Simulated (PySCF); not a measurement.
# C₆N₆Ni (-3): ligand-field states

Wanted: ligand-field states for C₆N₆Ni (-3).

Programs: PySCF 2.14.0, with routines of our own; each step states its level. All values are computed. Atoms count from 0.

## (1) The starting structure

13 atoms, charge -3, states of the metal's open shell are computed; geometry from: model geometry, bond lengths from ionic radii.

## (2) Ligand-field states: state-averaged CASSCF in water

What the job is given:

```
{"job": {"kind": "lf", "basis": {"metal": "x2c-TZVPall", "ligand": "x2c-SVPall"}, "nevpt": true, "solvent": "water"}, "charge": -3, "metal": "Ni", "open_shell": "d7"}
Ni     0.000000     0.000000     0.000000
C      0.000000     0.000000     1.960000
N      0.000000     0.000000     3.125000
C      0.000000     0.000000    -1.960000
N      0.000000     0.000000    -3.125000
C      1.960000     0.000000     0.000000
N      3.125000     0.000000     0.000000
C     -1.960000     0.000000     0.000000
N     -3.125000     0.000000     0.000000
C      0.000000     1.960000     0.000000
N      0.000000     3.125000     0.000000
C     -0.000000    -1.960000     0.000000
N     -0.000000    -3.125000     0.000000
```

Method: state-averaged CASSCF of the metal d shell, SC-NEVPT2 on the averaged canonical orbitals, state-interaction spin-orbit coupling.

The run is started by

```bash
$ OMP_NUM_THREADS=1 python lf_run.py task.json out
```

This one command runs all jobs of the session in turn.

The log of the run:

```text
basis functions 216, electrons 109, active (7e, 5o)
stage 1: DIIS on the effective Fock matrix, level shift 0.30
cycle   1  E = -2050.7446439317  dE = -2.051e+03  max|g| = 5.053e+00
cycle   2  E = -2028.2305629079  dE =  2.251e+01  max|g| = 7.673e+00
cycle   3  E = -1973.0656716251  dE =  5.516e+01  max|g| = 1.179e+01
cycle   4  E = -2069.8954475992  dE = -9.683e+01  max|g| = 1.985e+00
cycle   5  E = -2071.3758298603  dE = -1.480e+00  max|g| = 7.509e-01
cycle   6  E = -2071.4109284513  dE = -3.510e-02  max|g| = 8.468e-01
cycle   7  E = -2072.3252803843  dE = -9.144e-01  max|g| = 2.105e-01
cycle   8  E = -2072.4096808293  dE = -8.440e-02  max|g| = 9.330e-02
cycle   9  E = -2072.5394529507  dE = -1.298e-01  max|g| = 1.309e-01
cycle  10  E = -2072.6788099228  dE = -1.394e-01  max|g| = 1.667e-01
cycle  11  E = -2072.7771803172  dE = -9.837e-02  max|g| = 2.240e-01
cycle  12  E = -2072.8070162282  dE = -2.984e-02  max|g| = 1.999e-01
cycle  13  E = -2072.8210461574  dE = -1.403e-02  max|g| = 1.846e-01
cycle  14  E = -2072.8271039198  dE = -6.058e-03  max|g| = 1.646e-01
cycle  15  E = -2072.8448499037  dE = -1.775e-02  max|g| = 1.456e-01
stage 2: quasi-Newton rotations from the point of smallest gradient
cycle  17  E = -2072.4871546463  dE = -7.747e-02  max|g| = 1.675e-01
cycle  18  E = -2072.5407452833  dE = -5.359e-02  max|g| = 2.737e-01
cycle  20  E = -2072.7177624432  dE = -1.770e-01  max|g| = 2.073e-01
cycle  21  E = -2072.8312921513  dE = -1.135e-01  max|g| = 1.982e-01
cycle  24  E = -2072.8696114542  dE = -3.832e-02  max|g| = 6.845e-02
cycle  25  E = -2072.8924450744  dE = -2.283e-02  max|g| = 2.121e-02
cycle  26  E = -2072.8945415991  dE = -2.097e-03  max|g| = 1.448e-02
cycle  27  E = -2072.8949204537  dE = -3.789e-04  max|g| = 4.635e-03
cycle  28  E = -2072.8949880629  dE = -6.761e-05  max|g| = 8.083e-04
cycle  29  E = -2072.8949910690  dE = -3.006e-06  max|g| = 2.380e-04
cycle  30  E = -2072.8949915139  dE = -4.449e-07  max|g| = 1.246e-04
cycle  31  E = -2072.8949916236  dE = -1.097e-07  max|g| = 7.209e-05
cycle  32  E = -2072.8949916483  dE = -2.476e-08  max|g| = 2.396e-05
cycle  33  E = -2072.8949916529  dE = -4.623e-09  max|g| = 1.352e-05
cycle  34  E = -2072.8949916538  dE = -9.068e-10  max|g| = 5.720e-06
converged average energy = -2072.8949916538

 mult deg   label        CASSCF/cm-1   NEVPT2/cm-1
   2   2   2Eg                 0.0           0.0
   4   3   4T1g              626.2       24373.3
   2   3   2T2g            16829.4       38061.7
   2   3   2T1g            17605.7       39111.5
   2   3   2T1g            23355.9       43928.1
   4   3   4T2g            19998.0       58286.2
   2   3   2T2g            34154.4       61650.4
   4   3   4T1g            34547.8       69263.1
   2   3   2T2g            47256.8       74311.0
   2   1   2A1g            38947.1       75869.6
   2   3   2T1g            42658.5       78645.4
   2   2   2Eg             45817.8       81576.8
   2   3   2T1g            50759.3       84208.4
   2   3   2T2g            53041.2       87011.5
   2   1   2A2g            60825.7       93155.9
   4   1   4A2g            44569.1       93608.3
   2   2   2Eg             63915.5      107040.6
   2   3   2T1g            72171.4      116881.2
   2   2   2Eg             88104.1      119476.6
   2   3   2T2g            94892.9      132647.5

spin-orbit levels / cm-1
      0.00  x4  2Eg 1.00
  23657.76  x2  4T1g 1.00
  24092.64  x4  4T1g 1.00
  24854.31  x2  4T1g 1.00
  24861.96  x4  4T1g 1.00
  37847.78  x2  2T2g 0.92 2T1g 0.08
  37847.79  x2  2T2g 0.92 2T1g 0.08
  38275.88  x2  2T2g 1.00
  39089.10  x2  2T1g 0.92 2T2g 0.08
  39089.11  x2  2T1g 0.92 2T2g 0.08
  39459.85  x2  2T1g 1.00
  43796.95  x4  2T1g 0.99
  44287.74  x2  2T1g 1.00
  58167.79  x4  4T2g 1.00
  58177.12  x2  4T2g 1.00
  58469.09  x4  4T2g 1.00
  58627.40  x2  4T2g 1.00
  61504.44  x2  2T2g 0.99
  61775.89  x4  2T2g 0.99
  69042.65  x4  4T1g 1.00
  69055.91  x2  4T1g 0.99
  69515.23  x4  4T1g 1.00
```

Wall time 38 s (1 thread of Arm Neoverse V1, shared host); peak memory 0.6 GiB.

Warnings kept with the result: strongly covalent, metal-shell active space is small for this complex.

From this job:

| quantity | value |
| --- | --- |
| spin-orbit constant ζ | 646 cm⁻¹ |

Powder susceptibility:

| T (K) | χT (cm³ K/mol) | μ(eff) |
| --- | --- | --- |
| 2 | 0.395 | 1.78 |
| 5 | 0.395 | 1.78 |
| 10 | 0.395 | 1.78 |
| 20 | 0.396 | 1.78 |
| 30 | 0.396 | 1.78 |
| 50 | 0.397 | 1.78 |
| 75 | 0.398 | 1.78 |
| 100 | 0.400 | 1.79 |
| 150 | 0.402 | 1.79 |
| 200 | 0.405 | 1.80 |
| 250 | 0.407 | 1.80 |
| 300 | 0.409 | 1.81 |

## (3) Ligand-field states: state-averaged CASSCF (bond length × 0.92) in water

What the job is given:

```
{"job": {"kind": "lf", "basis": {"metal": "x2c-TZVPall", "ligand": "x2c-SVPall"}, "nevpt": true, "solvent": "water", "reuse": true}, "charge": -3, "metal": "Ni", "open_shell": "d7"}
Ni     0.000000     0.000000     0.000000
C      0.000000     0.000000     1.803200
N      0.000000     0.000000     2.968200
C      0.000000     0.000000    -1.803200
N      0.000000     0.000000    -2.968200
C      1.803200     0.000000     0.000000
N      2.968200     0.000000     0.000000
C     -1.803200     0.000000     0.000000
N     -2.968200     0.000000     0.000000
C      0.000000     1.803200     0.000000
N      0.000000     2.968200     0.000000
C     -0.000000    -1.803200     0.000000
N     -0.000000    -2.968200     0.000000
```

With the program's defaults for keys left out, this is: state-averaged CASSCF of the metal d shell, SC-NEVPT2 on the averaged canonical orbitals, state-interaction spin-orbit coupling.

The log of the run:

```text
basis functions 216, electrons 109, active (7e, 5o)
start from the orbitals of the previous structure
stage 1: DIIS on the effective Fock matrix, level shift 0.30
cycle   1  E = -2051.1906005060  dE = -2.051e+03  max|g| = 1.051e+01
cycle   2  E = -2070.8351641094  dE = -1.964e+01  max|g| = 1.260e+00
cycle   3  E = -2072.3509903288  dE = -1.516e+00  max|g| = 6.878e-01
cycle   4  E = -2071.6969976454  dE =  6.540e-01  max|g| = 5.910e-01
cycle   5  E = -2072.1534326152  dE = -4.564e-01  max|g| = 1.821e-01
cycle   6  E = -2070.9692954944  dE =  1.184e+00  max|g| = 8.189e-01
cycle   7  E = -2072.0762930192  dE = -1.107e+00  max|g| = 2.039e-01
cycle   8  E = -2071.2534762193  dE =  8.228e-01  max|g| = 7.535e-01
cycle   9  E = -2072.0529147212  dE = -7.994e-01  max|g| = 1.531e-01
cycle  10  E = -2071.4364087709  dE =  6.165e-01  max|g| = 6.849e-01
cycle  11  E = -2071.9991293168  dE = -5.627e-01  max|g| = 2.156e-01
cycle  12  E = -2071.4243396485  dE =  5.748e-01  max|g| = 5.533e-01
cycle  13  E = -2071.9615454876  dE = -5.372e-01  max|g| = 2.499e-01
cycle  14  E = -2071.4414447212  dE =  5.201e-01  max|g| = 6.153e-01
cycle  15  E = -2071.9510955523  dE = -5.097e-01  max|g| = 2.335e-01
stage 2: quasi-Newton rotations from the point of smallest gradient
cycle  17  E = -2072.1951242075  dE = -1.422e-01  max|g| = 2.227e-01
cycle  18  E = -2072.3496927548  dE = -1.546e-01  max|g| = 2.982e-01
cycle  20  E = -2072.5665767448  dE = -2.169e-01  max|g| = 2.173e-01
cycle  21  E = -2072.6664188293  dE = -9.984e-02  max|g| = 8.197e-02
cycle  23  E = -2072.6764281429  dE = -1.001e-02  max|g| = 1.752e-02
cycle  24  E = -2072.6777145589  dE = -1.286e-03  max|g| = 1.024e-02
cycle  25  E = -2072.6778453255  dE = -1.308e-04  max|g| = 1.116e-02
cycle  26  E = -2072.6779476684  dE = -1.023e-04  max|g| = 1.923e-03
cycle  27  E = -2072.6779493542  dE = -1.686e-06  max|g| = 1.757e-03
cycle  28  E = -2072.6779532219  dE = -3.868e-06  max|g| = 1.096e-04
cycle  29  E = -2072.6779532617  dE = -3.984e-08  max|g| = 3.503e-05
cycle  30  E = -2072.6779532662  dE = -4.510e-09  max|g| = 6.032e-06
converged average energy = -2072.6779532662

 mult deg   label        CASSCF/cm-1   NEVPT2/cm-1
   2   2   2Eg                 0.0           0.0
   4   3   4T1g            13630.3       43886.7
   2   3   2T2g            28010.3       55564.1
   2   3   2T1g            28511.5       56707.7
   2   3   2T1g            34356.7       60993.1
   2   3   2T2g            48292.2       75290.8
   4   3   4T2g            45085.5       93264.9
   4   3   4T1g            57886.8      102789.0
   2   3   2T2g            66227.1      107384.6
   2   1   2A1g            62783.5      109588.5
   2   3   2T1g            66002.5      111755.5
   2   2   2Eg             69179.4      114680.4
   2   3   2T1g            72802.0      115767.3
   2   3   2T2g            76270.0      120731.3
   2   1   2A2g            82780.0      124809.8
   2   2   2Eg             94332.8      141223.4
   4   1   4A2g            82886.8      143026.9
   2   2   2Eg            114953.1      163396.6
   2   3   2T1g           108206.9      165033.4
   2   3   2T2g           127863.0      178405.9

spin-orbit levels / cm-1
      0.00  x4  2Eg 1.00
  43230.93  x2  4T1g 1.00
  43619.89  x4  4T1g 1.00
  44305.66  x2  4T1g 1.00
  44307.82  x4  4T1g 1.00
  55400.79  x4  2T2g 0.94 2T1g 0.05
  55719.24  x2  2T2g 1.00
  56662.31  x4  2T1g 0.95 2T2g 0.05
  57005.71  x2  2T1g 1.00
  60873.79  x4  2T1g 0.99
  61329.95  x2  2T1g 1.00
  74997.33  x2  2T2g 1.00
  75477.78  x4  2T2g 1.00
  93119.52  x4  4T2g 1.00
  93133.63  x2  4T2g 1.00
  93404.55  x4  4T2g 1.00
  93564.96  x2  4T2g 1.00
 102583.51  x4  4T1g 1.00
 102584.82  x2  4T1g 1.00
 102981.28  x4  4T1g 1.00
```

It took 31 s on 1 thread of Arm Neoverse V1, shared host; peak memory 0.66 GiB.

Warnings kept with the result: strongly covalent, metal-shell active space is small for this complex.

Key values:

| quantity | value |
| --- | --- |
| spin-orbit constant ζ | 618 cm⁻¹ |

Powder susceptibility:

| T (K) | χT (cm³ K/mol) | μ(eff) |
| --- | --- | --- |
| 2 | 0.387 | 1.76 |
| 20 | 0.387 | 1.76 |
| 100 | 0.389 | 1.76 |
| 300 | 0.394 | 1.78 |

## (4) Ligand-field states: state-averaged CASSCF (bond length × 0.95) in water

What the job is given:

```
{"job": {"kind": "lf", "basis": {"metal": "x2c-TZVPall", "ligand": "x2c-SVPall"}, "nevpt": true, "solvent": "water", "reuse": true}, "charge": -3, "metal": "Ni", "open_shell": "d7"}
Ni     0.000000     0.000000     0.000000
C      0.000000     0.000000     1.862000
N      0.000000     0.000000     3.027000
C      0.000000     0.000000    -1.862000
N      0.000000     0.000000    -3.027000
C      1.862000     0.000000     0.000000
N      3.027000     0.000000     0.000000
C     -1.862000     0.000000     0.000000
N     -3.027000     0.000000     0.000000
C      0.000000     1.862000     0.000000
N      0.000000     3.027000     0.000000
C     -0.000000    -1.862000     0.000000
N     -0.000000    -3.027000     0.000000
```

Level: state-averaged CASSCF of the metal d shell, SC-NEVPT2 on the averaged canonical orbitals, state-interaction spin-orbit coupling.

The log of the run:

```text
basis functions 216, electrons 109, active (7e, 5o)
start from the orbitals of the previous structure
stage 1: DIIS on the effective Fock matrix, level shift 0.30
cycle   1  E = -2065.4862260485  dE = -2.065e+03  max|g| = 5.847e+00
cycle   2  E = -2071.1139495117  dE = -5.628e+00  max|g| = 9.497e-01
cycle   3  E = -2071.0379903092  dE =  7.596e-02  max|g| = 1.877e+00
cycle   4  E = -2072.6189454425  dE = -1.581e+00  max|g| = 3.916e-01
cycle   5  E = -2072.6673504494  dE = -4.841e-02  max|g| = 1.306e-01
cycle   6  E = -2072.7058528253  dE = -3.850e-02  max|g| = 1.711e-01
cycle   7  E = -2072.5147177603  dE =  1.911e-01  max|g| = 3.526e-01
cycle   8  E = -2072.3043356277  dE =  2.104e-01  max|g| = 4.607e-01
cycle   9  E = -2072.3280818916  dE = -2.375e-02  max|g| = 4.482e-01
cycle  10  E = -2072.2851457844  dE =  4.294e-02  max|g| = 4.679e-01
cycle  11  E = -2072.2541110957  dE =  3.103e-02  max|g| = 4.801e-01
cycle  12  E = -2072.2736205786  dE = -1.951e-02  max|g| = 4.727e-01
cycle  13  E = -2072.2898983000  dE = -1.628e-02  max|g| = 4.586e-01
cycle  14  E = -2072.3387085979  dE = -4.881e-02  max|g| = 4.025e-01
cycle  15  E = -2072.3775926831  dE = -3.888e-02  max|g| = 4.121e-01
stage 2: quasi-Newton rotations from the point of smallest gradient
cycle  17  E = -2072.7732421225  dE = -1.059e-01  max|g| = 1.038e-01
cycle  18  E = -2072.7765114611  dE = -3.269e-03  max|g| = 4.155e-02
cycle  19  E = -2072.7802891963  dE = -3.778e-03  max|g| = 1.400e-02
cycle  20  E = -2072.7804838483  dE = -1.947e-04  max|g| = 1.250e-02
cycle  21  E = -2072.7805678597  dE = -8.401e-05  max|g| = 7.603e-04
cycle  22  E = -2072.7805701735  dE = -2.314e-06  max|g| = 6.071e-04
cycle  23  E = -2072.7805706925  dE = -5.190e-07  max|g| = 2.302e-04
cycle  24  E = -2072.7805707813  dE = -8.878e-08  max|g| = 1.527e-05
cycle  25  E = -2072.7805707824  dE = -1.116e-09  max|g| = 7.398e-06
converged average energy = -2072.7805707824

 mult deg   label        CASSCF/cm-1   NEVPT2/cm-1
   2   2   2Eg                 0.0           0.0
   4   3   4T1g             7982.4       35575.3
   2   3   2T2g            23111.4       48068.9
   2   3   2T1g            23728.3       49188.7
   2   3   2T1g            29586.0       53722.6
   2   3   2T2g            42694.8       69827.5
   4   3   4T2g            34140.9       78360.9
   4   3   4T1g            47649.8       88480.7
   2   3   2T2g            57511.3       92576.0
   2   1   2A1g            52389.5       95238.0
   2   3   2T1g            55815.1       97666.6
   2   2   2Eg             58993.5      100590.0
   2   3   2T1g            63184.7      102219.4
   2   3   2T2g            66110.5      106768.5
   2   1   2A2g            73182.2      111331.0
   4   1   4A2g            66216.1      122012.2
   2   2   2Eg             81808.0      128042.5
   2   2   2Eg            102504.3      143417.0
   2   3   2T1g            92426.2      144657.8
   2   3   2T2g           113289.2      158937.2

spin-orbit levels / cm-1
      0.00  x4  2Eg 1.00
  34893.60  x2  4T1g 1.00
  35301.19  x4  4T1g 1.00
  36017.68  x2  4T1g 1.00
  36021.25  x4  4T1g 1.00
  47889.26  x4  2T2g 0.93 2T1g 0.06
  48243.60  x2  2T2g 1.00
  49149.37  x4  2T1g 0.94 2T2g 0.06
  49505.28  x2  2T1g 1.00
  53598.94  x4  2T1g 0.99
  54068.54  x2  2T1g 1.00
  69593.16  x2  2T2g 1.00
  69989.80  x4  2T2g 1.00
  78223.60  x4  4T2g 1.00
  78235.60  x2  4T2g 1.00
  78515.87  x4  4T2g 1.00
  78676.11  x2  4T2g 1.00
  88266.25  x4  4T1g 1.00
  88269.94  x2  4T1g 1.00
  88693.55  x4  4T1g 1.00
```

It took 27 s on 1 thread of Arm Neoverse V1, shared host; peak memory 0.67 GiB.

Warnings kept with the result: strongly covalent, metal-shell active space is small for this complex.

Key values:

| quantity | value |
| --- | --- |
| spin-orbit constant ζ | 630 cm⁻¹ |

Powder susceptibility:

| T (K) | χT (cm³ K/mol) | μ(eff) |
| --- | --- | --- |
| 2 | 0.390 | 1.76 |
| 20 | 0.390 | 1.77 |
| 100 | 0.393 | 1.77 |
| 300 | 0.399 | 1.79 |

## (5) Ligand-field states: state-averaged CASSCF (bond length × 0.98) in water

What the job is given:

```
{"job": {"kind": "lf", "basis": {"metal": "x2c-TZVPall", "ligand": "x2c-SVPall"}, "nevpt": true, "solvent": "water", "reuse": true}, "charge": -3, "metal": "Ni", "open_shell": "d7"}
Ni     0.000000     0.000000     0.000000
C      0.000000     0.000000     1.920800
N      0.000000     0.000000     3.085800
C      0.000000     0.000000    -1.920800
N      0.000000     0.000000    -3.085800
C      1.920800     0.000000     0.000000
N      3.085800     0.000000     0.000000
C     -1.920800     0.000000     0.000000
N     -3.085800     0.000000     0.000000
C      0.000000     1.920800     0.000000
N      0.000000     3.085800     0.000000
C     -0.000000    -1.920800     0.000000
N     -0.000000    -3.085800     0.000000
```

With the program's defaults for keys left out, this is: state-averaged CASSCF of the metal d shell, SC-NEVPT2 on the averaged canonical orbitals, state-interaction spin-orbit coupling.

The log of the run:

```text
basis functions 216, electrons 109, active (7e, 5o)
start from the orbitals of the previous structure
stage 1: DIIS on the effective Fock matrix, level shift 0.30
cycle   1  E = -2066.9991614327  dE = -2.067e+03  max|g| = 4.895e+00
cycle   2  E = -2072.5049269030  dE = -5.506e+00  max|g| = 3.996e-01
cycle   3  E = -2072.7479366905  dE = -2.430e-01  max|g| = 3.984e-01
cycle   4  E = -2072.8392953821  dE = -9.136e-02  max|g| = 8.557e-02
cycle   5  E = -2072.4900545598  dE =  3.492e-01  max|g| = 3.652e-01
cycle   6  E = -2071.5899984995  dE =  9.001e-01  max|g| = 1.006e+00
cycle   7  E = -2071.4906989251  dE =  9.930e-02  max|g| = 1.080e+00
cycle   8  E = -2071.7889317716  dE = -2.982e-01  max|g| = 8.558e-01
cycle   9  E = -2072.3204991124  dE = -5.316e-01  max|g| = 4.638e-01
cycle  10  E = -2072.5425293536  dE = -2.220e-01  max|g| = 3.647e-01
cycle  11  E = -2071.6700665953  dE =  8.725e-01  max|g| = 9.568e-01
cycle  12  E = -2072.1432255286  dE = -4.732e-01  max|g| = 6.257e-01
cycle  13  E = -2072.4399913802  dE = -2.968e-01  max|g| = 3.825e-01
cycle  14  E = -2072.5180255838  dE = -7.803e-02  max|g| = 3.248e-01
cycle  15  E = -2072.4628975186  dE =  5.513e-02  max|g| = 3.686e-01
stage 2: quasi-Newton rotations from the point of smallest gradient
cycle  17  E = -2072.8537372046  dE = -1.444e-02  max|g| = 7.510e-02
cycle  18  E = -2072.8544846811  dE = -7.475e-04  max|g| = 4.065e-02
cycle  19  E = -2072.8566156148  dE = -2.131e-03  max|g| = 3.250e-03
cycle  20  E = -2072.8566309869  dE = -1.537e-05  max|g| = 8.933e-04
cycle  21  E = -2072.8566331400  dE = -2.153e-06  max|g| = 5.248e-04
cycle  22  E = -2072.8566338100  dE = -6.700e-07  max|g| = 6.349e-05
cycle  23  E = -2072.8566338223  dE = -1.230e-08  max|g| = 1.531e-05
cycle  24  E = -2072.8566338233  dE = -9.641e-10  max|g| = 2.978e-06
converged average energy = -2072.8566338233

 mult deg   label        CASSCF/cm-1   NEVPT2/cm-1
   2   2   2Eg                 0.0           0.0
   4   3   4T1g             3300.1       28483.6
   2   3   2T2g            19100.2       41717.5
   2   3   2T1g            19816.2       42799.6
   2   3   2T1g            25626.4       47521.1
   2   3   2T2g            37448.4       64954.6
   4   3   4T2g            25119.0       65647.6
   4   3   4T1g            39272.7       76298.7
   2   3   2T2g            50854.5       80469.1
   2   1   2A1g            43815.8       82977.9
   2   3   2T1g            47420.8       85626.7
   2   2   2Eg             50590.6       88552.3
   2   3   2T1g            55268.2       90764.8
   2   3   2T2g            57734.2       94510.5
   2   1   2A2g            65293.6       99823.1
   4   1   4A2g            52419.2      104039.4
   2   2   2Eg             70587.3      115198.8
   2   3   2T1g            79468.1      127124.7
   2   2   2Eg             93121.4      127824.2
   2   3   2T2g           101474.7      142282.0

spin-orbit levels / cm-1
      0.00  x4  2Eg 1.00
  27780.10  x2  4T1g 1.00
  28204.65  x4  4T1g 1.00
  28949.24  x2  4T1g 1.00
  28954.90  x4  4T1g 1.00
  41518.62  x4  2T2g 0.92 2T1g 0.07
  41915.01  x2  2T2g 1.00
  42769.23  x4  2T1g 0.93 2T2g 0.07
  43135.02  x2  2T1g 1.00
  47392.83  x4  2T1g 0.99
  47875.39  x2  2T1g 1.00
  64776.01  x2  2T2g 0.99
  65080.27  x4  2T2g 0.98
  65521.18  x4  4T2g 1.00
  65530.94  x2  4T2g 1.00
  65830.24  x4  4T2g 0.98
  65982.27  x2  4T2g 1.00
  76078.57  x4  4T1g 1.00
  76086.37  x2  4T1g 1.00
  76534.14  x4  4T1g 1.00
```

It took 27 s on 1 thread of Arm Neoverse V1, shared host; peak memory 0.66 GiB.

Warnings kept with the result: strongly covalent, metal-shell active space is small for this complex.

From this job:

| quantity | value |
| --- | --- |
| spin-orbit constant ζ | 640 cm⁻¹ |

Powder susceptibility:

| T (K) | χT (cm³ K/mol) | μ(eff) |
| --- | --- | --- |
| 2 | 0.393 | 1.77 |
| 20 | 0.393 | 1.77 |
| 100 | 0.397 | 1.78 |
| 300 | 0.405 | 1.80 |

(Continued in part 2 of 2.)
